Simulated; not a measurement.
# A two-dimensional sheet of Mo₂C of the M2X type: a line through an energy map, part 2 of 2

How does the energy of a two-dimensional sheet of Mo₂C of the M2X type (3 atoms in the cell) vary with lattice constant a of the sheet (both vectors scaled alike), at thickness: height of Mo1 above Mo2, all heights scaled alike = 2.372 Å?

DFT PBE+D3(BJ), scalar-relativistic, plane waves, PAW.

## (6) Grid point (2.961 Å, 2.372 Å)

input.yaml

```yaml
crystal:
  lattice:
    - [2.961, 0.0, 0.0]
    - [-1.4805, 2.5643012206, 0.0]
    - [0.0, 0.0, 30.0]
  atoms:
    - { symbol: Mo, position: [0.3333333333, 0.6666666667, 0.5395333333] }
    - { symbol: Mo, position: [0.6666666667, 0.3333333333, 0.4604666667] }
    - { symbol: C, position: [0.0, 0.0, 0.5] }
  periodic: [true, true, false]
basis:
  ecutwfc: 420
kpoints:
  mp_grid: { grid: [18, 18, 1] }
hamiltonian:
  xc: pbe
  dispersion: d3bj
scf:
  occupations: { method: gaussian, width: 0.1 }
output:
  forces: true
  stress: true
  eigenvalues: true
```

On the command line:

```console
> dft run input.yaml --threads 1 --pin off --max-ram 3072MiB --backend cpu --events-out ev --progress --plain --runs-dir out
```

Standard output:

```text
Warning: RAYON_NUM_THREADS=1 ignored (pool sized by the plan → 1); use --threads N
Engine: dft, x86_64-unknown-linux-gnu
Pseudopotentials: kind: paw
Pseudopotential: Mo, paw, valence charge 14, recommended cutoff 420 eV (normal), Mo.paw
Pseudopotential: C, paw, valence charge 4, recommended cutoff 420 eV (normal), C.paw
Functional definition: PBE
  parameter kappa = 0.804
  parameter beta = 0.06672455060314922
  exchange = pbe_x(kappa = kappa, mu = beta*pi^2/3)
  correlation = pbe_c(beta = beta)
Crystal: 3 atoms, lattice volume = 227.787 Å³
Basis set: ecut = 420 eV, 4361 PW (Γ), exchange–correlation on 40×40×432 points (8 copies of the dense FFT grid, shifted against one another)
Bands: 20, of which v1, the nominal top of the filled ones, is band 16 counted from 1 (15 counted from 0)
Symmetry: 12 space group operations
Space group: P-3m1 (ITA 164), of the structure as read, at distance tolerance 6.1e-5 Å
k-points: 37 of 324
Non-local potential: Mo, projectors of the file, l = 0: 3, l = 1: 2, l = 2: 2, l = 3: 1
Non-local potential: C, projectors of the file, l = 0: 2, l = 1: 2, l = 2: 1
PAW form: soft (Blöchl's): semilocal exchange-correlation on the pseudo side does not see the compensation charge
PAW one-centre angular grid: Mo, 590 points (default); XC on 64 Gauss nodes
PAW one-centre angular grid: C, 110 points (default); XC on 64 Gauss nodes
Initial density: superposition of atomic densities (neutral atoms: chi_scale 0, normalization atom), corrected by the library's trained network
Initial wavefunctions: pseudopotential atomic-orbital guess
Functional: x = pbe(κ = 0.804, μ = 0.2195149727645171), c = pbe(β = 0.06672455060314922)
SCF iter   1: F=—  HF=-10161.420695 eV  |F-HF|=—  |Δ(HF+E_count)|=         —  Δρ=3.79e-3  dr2=2.48e-2  ethr=1.77e-3  ⟨swp⟩=11.8  Hψ=5816  notcnv=0
preconditioner: auto → LDOS  [insulator: Δε(μ)=0.100 eV  Ē_g=5.788 eV  σ=0.100 eV  W_gap=0.52  n_scr=18 (ndim 8)  ℏωp=9.8 eV  f_vac=0.765  D(μ)=2.01/eV (n_scr^D=12)  ε∞_Penn≈3.9  β→1.0]
SCF iter   2: F=—  HF=-10161.425328 eV  |F-HF|=—  |Δ(HF+E_count)|=   4.63e-3  Δρ=1.85e-3  dr2=1.19e-2  ethr=7.75e-5  ⟨swp⟩=3.8  Hψ=2184  notcnv=0  defer=3
SCF iter   3: F=—  HF=-10161.423005 eV  |F-HF|=—  |Δ(HF+E_count)|=   2.32e-3  Δρ=4.29e-4  dr2=8.59e-4  ethr=3.73e-5  ⟨swp⟩=3.1  Hψ=1293  notcnv=0  defer=3
SCF iter   4: F=—  HF=-10161.423034 eV  |F-HF|=—  |Δ(HF+E_count)|=   2.91e-5  Δρ=1.85e-4  dr2=7.78e-5  ethr=2.68e-6  ⟨swp⟩=3.5  Hψ=1629  notcnv=0  defer=3
SCF iter   5: F=—  HF=-10161.423155 eV  |F-HF|=—  |Δ(HF+E_count)|=   1.21e-4  Δρ=3.86e-5  dr2=4.33e-6  ethr=2.43e-7  ⟨swp⟩=3.8  Hψ=1733  notcnv=0  defer=3
SCF iter   6: F=—  HF=-10161.423159 eV  |F-HF|=—  |Δ(HF+E_count)|=   4.30e-6  Δρ=1.44e-5  dr2=5.75e-7  ethr=1.35e-8  ⟨swp⟩=3.5  Hψ=1649  notcnv=0  defer=3
SCF iter   7: F=-10161.423159 eV  HF=-10161.423159 eV  |F-HF|=6.21e-8  |Δ(HF+E_count)|=   1.11e-7  Δρ=4.31e-6  dr2=2.53e-8  ethr=3.13e-10  ⟨swp⟩=14.2  Hψ=5331  notcnv=0
SCF 1 converged in 7 iterations: F = -10161.423159 eV  dr2 = 2.53e-8
SCF converged after 7 iterations
Free energy (F): -10161.423159 eV
Harris-Foulkes:  -10161.423159 eV  (|F-HF|=6.21e-8)
Internal energy: -10161.412029 eV  (E = F + TS)
E sigma→0 (E₀):  -10161.417594 eV
Entropy (-TS):   -0.011131 eV (-3.710 meV/atom)
Fermi energy:    -4.912249 eV
--- Per-component energies (eV) ---
  E_band       = -897.185028
  E_kinetic    = 971.212954
  E_local      = -76419.020684  (includes V_loc(G=0)·N_el)
  E_nonlocal   = 313.061068
  E_hartree    = 37523.809725
  E_xc         = -413.885959
  E_vxc        = -516.013827  (∫ρ·V_xc dr)
  E_paw        = -6501.475541  (= ΣΔE_a)
  E_vpaw       = -294.042542  (= ΣTr[D̂ρ^β])
  E_aug_tail   = 0.000064  (compensation charges beyond the density's cutoff)
  E_ewald      = 34365.820385
  E_disp       = -0.934039  (pairwise vdW)
  E_smearing   = -0.011131  (= −TS)
  E_closure    = 0.000000  (closes the sum)
  Σ components = -10161.423159   (vs F -10161.423159, Δ=0.00e0)
--- Forces (eV/Å), atoms counted from 1 ---
  atom   1  Mo     0.00000000     0.00000000     0.05473187
  atom   2  Mo     0.00000000    -0.00000000    -0.05473187
  atom   3  C      0.00000000     0.00000000     0.00000000
  max |Σ_I F_I| component: 1.85e-17 eV/Å
--- 2D stress c σ (N/m, compression-positive) ---
       -0.296421       0.000000       0.000000
        0.000000      -0.296421       0.000000
        0.000000       0.000000       0.000000
  P = ½ c Tr σ = -0.2964 N/m
--- Band table (eV; the first three rows and the last of 37) ---
  k-point 0: bands = ["-66.2827", "-66.1954", "-40.7852", "-40.1869", "-39.9817", "-39.9817", "-39.9210", "-39.9210", "-17.7099", "-12.1201", "-9.7459", "-9.7459", "-7.1578", "-6.2057", "-6.2057", "-5.5829", "-5.5322", "-4.6683", "-4.6683", "-3.6644"]
  k-point 1: bands = ["-66.2794", "-66.1932", "-40.7796", "-40.1894", "-40.0031", "-39.9893", "-39.9407", "-39.9236", "-17.6723", "-12.0332", "-9.8525", "-9.7263", "-7.1344", "-6.3731", "-6.1334", "-5.6475", "-5.4803", "-4.7163", "-4.6868", "-3.5920"]
  k-point 2: bands = ["-66.2698", "-66.1870", "-40.7636", "-40.2008", "-40.0601", "-40.0102", "-39.9969", "-39.9321", "-17.5675", "-11.7878", "-10.1276", "-9.6775", "-7.1106", "-6.6875", "-5.9329", "-5.9253", "-5.3740", "-4.7785", "-4.5911", "-3.4413"]
  k-point 36: bands = ["-66.1359", "-66.1359", "-40.5889", "-40.5647", "-40.5647", "-40.3729", "-40.2113", "-40.2113", "-16.7085", "-11.0584", "-11.0584", "-9.7566", "-6.7132", "-6.5627", "-6.5627", "-5.4079", "-3.6787", "-3.6787", "-2.1510", "-2.1510"]
```

Run time: 8 s. Hardware: 1 thread of Intel Xeon Platinum 8124M at 3.00GHz (Skylake/Cascade Lake), shared host; peak memory 0.5 GiB.

This gives work function 4.91 eV.

## (7) The run at (3.114 Å, 2.372 Å)

Edit input.yaml of step 6 so:

```diff
@@ -2,4 +2,4 @@
   lattice:
-    - [2.961, 0.0, 0.0]
-    - [-1.4805, 2.5643012206, 0.0]
+    - [3.114, 0.0, 0.0]
+    - [-1.557, 2.6968031074, 0.0]
     - [0.0, 0.0, 30.0]
```

On the command line:

```console
> dft run input.yaml --threads 1 --pin off --max-ram 3072MiB --backend cpu --events-out ev --progress --plain --runs-dir out
```

Standard output:

```text
Warning: RAYON_NUM_THREADS=1 ignored (pool sized by the plan → 1); use --threads N
[... 9 set-up lines as earlier in the session ...]
Crystal: 3 atoms, lattice volume = 251.935 Å³
Basis set: ecut = 420 eV, 4901 PW (Γ), exchange–correlation on 48×48×432 points (8 copies of the dense FFT grid, shifted against one another)
Bands: 20, of which v1, the nominal top of the filled ones, is band 16 counted from 1 (15 counted from 0)
[... 1 set-up line as earlier in the session ...]
Space group: P-3m1 (ITA 164), of the structure as read, at distance tolerance 6.3e-5 Å
k-points: 37 of 324
[... 8 set-up lines as earlier in the session ...]
SCF iter   1: F=—  HF=-10161.033101 eV  |F-HF|=—  |Δ(HF+E_count)|=         —  Δρ=2.69e-3  dr2=9.02e-3  ethr=1.77e-3  ⟨swp⟩=10.8  Hψ=5592  notcnv=0
preconditioner: auto → LDOS  [metal: Δε(μ)=0.027 eV  Ē_g=5.195 eV  σ=0.100 eV  W_gap=0.15  n_scr=18 (ndim 8)  ℏωp=9.4 eV  f_vac=0.765  D(μ)=3.82/eV (n_scr^D=14)  β→1.0]
SCF iter   2: F=—  HF=-10161.039869 eV  |F-HF|=—  |Δ(HF+E_count)|=   6.77e-3  Δρ=8.18e-4  dr2=2.10e-3  ethr=2.82e-5  ⟨swp⟩=3.8  Hψ=2139  notcnv=0  defer=2
SCF iter   3: F=—  HF=-10161.039664 eV  |F-HF|=—  |Δ(HF+E_count)|=   2.05e-4  Δρ=2.98e-4  dr2=2.65e-4  ethr=6.56e-6  ⟨swp⟩=3.8  Hψ=1706  notcnv=0  defer=2
SCF iter   4: F=—  HF=-10161.039640 eV  |F-HF|=—  |Δ(HF+E_count)|=   2.43e-5  Δρ=8.05e-5  dr2=2.42e-5  ethr=8.29e-7  ⟨swp⟩=3.1  Hψ=1563  notcnv=0  defer=2
SCF iter   5: F=—  HF=-10161.039642 eV  |F-HF|=—  |Δ(HF+E_count)|=   2.26e-6  Δρ=2.69e-5  dr2=2.97e-6  ethr=7.56e-8  ⟨swp⟩=3.5  Hψ=1607  notcnv=0  defer=2
SCF iter   6: F=—  HF=-10161.039643 eV  |F-HF|=—  |Δ(HF+E_count)|=   1.06e-6  Δρ=9.31e-6  dr2=2.42e-7  ethr=9.27e-9  ⟨swp⟩=3.0  Hψ=1359  notcnv=0  defer=2
SCF iter   7: F=-10161.039643 eV  HF=-10161.039643 eV  |F-HF|=2.00e-8  |Δ(HF+E_count)|=   1.46e-7  Δρ=1.86e-6  dr2=1.18e-8  ethr=3.13e-10  ⟨swp⟩=12.5  Hψ=4840  notcnv=0
SCF 1 converged in 7 iterations: F = -10161.039643 eV  dr2 = 1.18e-8
SCF converged after 7 iterations
Free energy (F): -10161.039643 eV
Harris-Foulkes:  -10161.039643 eV  (|F-HF|=2.00e-8)
Internal energy: -10161.020453 eV  (E = F + TS)
E sigma→0 (E₀):  -10161.030048 eV
Entropy (-TS):   -0.019190 eV (-6.397 meV/atom)
Fermi energy:    -4.745875 eV
--- Per-component energies (eV) ---
  E_band       = -888.148216
  E_kinetic    = 960.292642
  E_local      = -69405.313158  (includes V_loc(G=0)·N_el)
  E_nonlocal   = 312.278547
  E_hartree    = 34024.193486
  E_xc         = -410.049542
  E_vxc        = -510.852009  (∫ρ·V_xc dr)
  E_paw        = -6500.669704  (= ΣΔE_a)
  E_vpaw       = -292.934145  (= ΣTr[D̂ρ^β])
  E_aug_tail   = 0.000084  (compensation charges beyond the density's cutoff)
  E_ewald      = 30859.086877
  E_disp       = -0.839686  (pairwise vdW)
  E_smearing   = -0.019190  (= −TS)
  E_closure    = -0.000000  (closes the sum)
  Σ components = -10161.039643   (vs F -10161.039643, Δ=0.00e0)
--- Forces (eV/Å), atoms counted from 1 ---
  atom   1  Mo    -0.00000000     0.00000000    -1.86716957
  atom   2  Mo     0.00000000    -0.00000000     1.86716957
  atom   3  C      0.00000000     0.00000000     0.00000000
  max |Σ_I F_I| component: 2.22e-16 eV/Å
--- 2D stress c σ (N/m, compression-positive) ---
      -13.665544       0.000000       0.000000
        0.000000     -13.665544       0.000000
        0.000000       0.000000       0.000000
  P = ½ c Tr σ = -13.6655 N/m
--- Band table (eV; the first three rows and the last of 37) ---
  k-point 0: bands = ["-66.1930", "-66.1270", "-40.5681", "-40.1157", "-40.0093", "-40.0093", "-39.9509", "-39.9509", "-17.0862", "-11.3264", "-9.2946", "-9.2946", "-6.4013", "-5.9911", "-5.9911", "-5.3734", "-5.3464", "-4.6747", "-4.6747", "-3.6539"]
  k-point 1: bands = ["-66.1912", "-66.1260", "-40.5645", "-40.1199", "-40.0199", "-40.0141", "-39.9624", "-39.9523", "-17.0538", "-11.2522", "-9.3853", "-9.2788", "-6.3949", "-6.1305", "-5.9368", "-5.3866", "-5.3135", "-4.6990", "-4.6713", "-3.6036"]
  k-point 2: bands = ["-66.1857", "-66.1232", "-40.5542", "-40.1365", "-40.0462", "-40.0275", "-39.9949", "-39.9568", "-16.9624", "-11.0405", "-9.6190", "-9.2386", "-6.5012", "-6.2999", "-5.7817", "-5.6231", "-5.1788", "-4.7208", "-4.5464", "-3.4917"]
  k-point 36: bands = ["-66.1065", "-66.1065", "-40.4029", "-40.4029", "-40.3870", "-40.2107", "-40.1272", "-40.1272", "-16.1273", "-10.3190", "-10.3190", "-9.0939", "-6.4314", "-6.2976", "-6.2976", "-5.0490", "-3.8454", "-3.8454", "-2.3973", "-2.3973"]
```

It took 8.9 s on 1 thread of Intel Xeon Platinum 8124M at 3.00GHz (Skylake/Cascade Lake), shared host; peak memory 0.55 GiB.

From the log: work function 4.75 eV.

## (8) Results

What follows sums up all 2 parts.

```
lattice constant a of the sheet (both vectors scaled alike) (Å)  step  energy (meV/atom)  slope (meV/atom per Å)  work function of the top face (eV)
                                                          2.653     –                729                   −5531                                4.89
                                                          2.730     3                379                   −3643                                4.98
                                                          2.807     4                157                   −2183                                5.00
                                                          2.884     5                 36                    −991                                4.97
                                                          2.961     6                  0                      32                                4.91
                                                          3.038     –                 36                     867                                4.83
                                                          3.114     7                128                    1533                                4.75
```

Energies count from the lowest point of the line. Rows without a step come from runs not printed here or follow by symmetry. Slopes come from the forces (and the stress, where the cell changes), not from differences of energies.

**Reading.** The lowest point of the line is at 2.961 Å. A fit to energies and slopes at the lowest point and its two neighbours puts the minimum at 2.9583 Å, with a curvature of about 12000 meV/atom per Å². The highest point computed, at 2.653 Å, lies 729 meV/atom above the lowest. This is one cut through a surface in two coordinates; the map's lowest point lies off it.
